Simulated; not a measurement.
# C2H3FGe (SMILES C#[C][GeH2][F]): HSE06/cc-pVDZ

Aim: the vertical singlet–triplet gap of C2H3FGe at HSE06/cc-pVDZ, from 2 runs. 

Program for the calculation: unnamed code.

63 further runs of the same task are left out: 63 set aside as unsound or not needed. Runs told in other sessions of the task aren't counted.

**1. The system as given**

C2H3FGe has 7 atoms, charge 0, and is taken as a singlet. As SMILES, `C#[C][GeH2][F]`. The shape is that of a PBE0-D4/def2-TZVP optimisation.

Bond lengths: C1–C2 1.205 Å, C2–Ge3 1.891 Å, Ge3–F4 1.737 Å, C1–H5 1.066 Å, Ge3–H6 1.530 Å, Ge3–H7 1.530 Å. Angles: C1–C2–Ge3 178.5°, C2–Ge3–F4 106.8°, C2–C1–H5 179.5°, C2–Ge3–H6 111.0°, C2–Ge3–H7 111.0°, F4–Ge3–H6 106.5°, F4–Ge3–H7 106.5°, H6–Ge3–H7 114.4°.

**2. The energy at HSE06/cc-pVDZ**

File job.yaml:

```yaml
crystal:
  periodic: [false, false, false]
  atoms:
    - {symbol: C, position_ang: [1.589600, -1.011400, 0.749400]}
    - {symbol: C, position_ang: [0.653200, -0.399300, 0.302800]}
    - {symbol: Ge, position_ang: [-0.795200, 0.603200, -0.384600]}
    - {symbol: F, position_ang: [-1.928600, -0.538300, -1.040400]}
    - {symbol: H, position_ang: [2.414700, -1.560800, 1.142300]}
    - {symbol: H, position_ang: [-1.525800, 1.349500, 0.733200]}
    - {symbol: H, position_ang: [-0.346600, 1.489200, -1.548300]}
basis:
  gaussian:
    orbitals: cc-pVDZ
total_charge: 0
hamiltonian:
  xc: hse06
accuracy: high
output:
  orbitals: {seedname: orbitals}
```

Launch:

```console
dft run job.yaml --threads 1 --pin off --max-ram 2610MiB --events-out events.jsonl --progress --plain --runs-dir runs
```

Output:

```text
Warning: RAYON_NUM_THREADS=1 ignored (pool sized by the plan → 1); use --threads N
Functional definition: HSE06
  name "HSE06"
  parameter a = 0.25
  parameter omega = 0.11/bohr
  exchange = pbe_x - a*pbe_x_sr(omega) + a*exact_x_sr(omega)
  correlation = pbe_c
1814 factors; integrals over basis functions are off by at most 4.7e-9 eV
92 factors; integrals over basis functions are off by at most 9.0e-10 eV
mean field evaluation 1: about -61338.6171 eV, gradient 4.5e1 eV
mean field evaluation 2: about -61335.0819 eV, gradient 6.3e1 eV
mean field evaluation 4: about -61343.1964 eV, gradient 4.3e0 eV
mean field evaluation 8: about -61343.3748 eV, gradient 7.3e-1 eV
mean field evaluation 16: about -61343.3763 eV, gradient 3.8e-5 eV
mean field -61343.37626661 eV, -2254.3274977640 hartree, gradient 7.9e-8 eV, S^2 0.000000; 0 other end points of the search recorded, 0 dependent functions left out
reference -61343.37626979 eV, -2254.3274978810 hartree; 28, 28 occupied and 56, 56 virtual orbitals, 1814 factors
Total energy: -61343.37626979 eV, -2254.3274978810 hartree
```

Run time: 2.8 s. Hardware: 1 thread of AMD EPYC 9R45 (Zen 5), shared host; peak memory 0.3 GiB.

**3. The triplet at the same level**

File in.yaml:

```yaml
crystal:
  periodic: [false, false, false]
  atoms:
    - {symbol: C, position_ang: [1.589600, -1.011400, 0.749400]}
    - {symbol: C, position_ang: [0.653200, -0.399300, 0.302800]}
    - {symbol: Ge, position_ang: [-0.795200, 0.603200, -0.384600]}
    - {symbol: F, position_ang: [-1.928600, -0.538300, -1.040400]}
    - {symbol: H, position_ang: [2.414700, -1.560800, 1.142300]}
    - {symbol: H, position_ang: [-1.525800, 1.349500, 0.733200]}
    - {symbol: H, position_ang: [-0.346600, 1.489200, -1.548300]}
basis:
  gaussian:
    orbitals: cc-pVDZ
magnetization:
  spin_polarized: true
  initial_magnetization: 2
hamiltonian:
  xc: hse06
accuracy: high
output: {orbitals: {seedname: orbitals}}
```

Launch:

```console
dft run in.yaml --threads 1 --pin off --max-ram 2610MiB --events-out events.jsonl --progress --plain --runs-dir runs
```

Output:

```text
Warning: RAYON_NUM_THREADS=1 ignored (pool sized by the plan → 1); use --threads N
Functional definition: HSE06
  name "HSE06"
  parameter a = 0.25
  parameter omega = 0.11/bohr
  exchange = pbe_x - a*pbe_x_sr(omega) + a*exact_x_sr(omega)
  correlation = pbe_c
1814 factors; integrals over basis functions are off by at most 4.7e-9 eV
92 factors; integrals over basis functions are off by at most 9.0e-10 eV
mean field evaluation 1: about -61325.9684 eV, gradient 4.2e1 eV
mean field evaluation 2: about -61234.0969 eV, gradient 1.1e2 eV
mean field evaluation 4: about -61332.8541 eV, gradient 2.9e1 eV
mean field evaluation 8: about -61338.1157 eV, gradient 4.6e-1 eV
mean field evaluation 16: about -61338.2683 eV, gradient 3.8e-3 eV
mean field evaluation 32: about -61338.2683 eV, gradient 9.8e-5 eV
mean field -61338.26826424 eV, -2254.1397821393 hartree, gradient 4.8e-8 eV, S^2 2.006556; 2 other end points of the search recorded, 0 dependent functions left out
reference -61338.26826760 eV, -2254.1397822629 hartree; 29, 27 occupied and 55, 57 virtual orbitals, 1814 factors
Total energy: -61338.26826760 eV, -2254.1397822629 hartree
```

Wall time 11 s (1 thread of AMD EPYC 9R45 (Zen 5), shared host); peak memory 0.47 GiB.

**4. Summary of results**

At HSE06/cc-pVDZ:

```
                                        quantity           value
                           singlet: total energy  -2254.32750 Eh
                            singlet: HOMO energy        -8.02 eV
                            singlet: LUMO energy        -0.98 eV
                          singlet: HOMO–LUMO gap         7.04 eV
                           triplet: total energy  -2254.13978 Eh
     triplet: HOMO energy (highest over α and β)        -3.30 eV
                                   triplet: ⟨S²⟩           2.007
vertical energy of the triplet above the singlet        5.108 eV
```

At this shape the triplet lies 5.11 eV (118 kcal/mol) above the singlet.
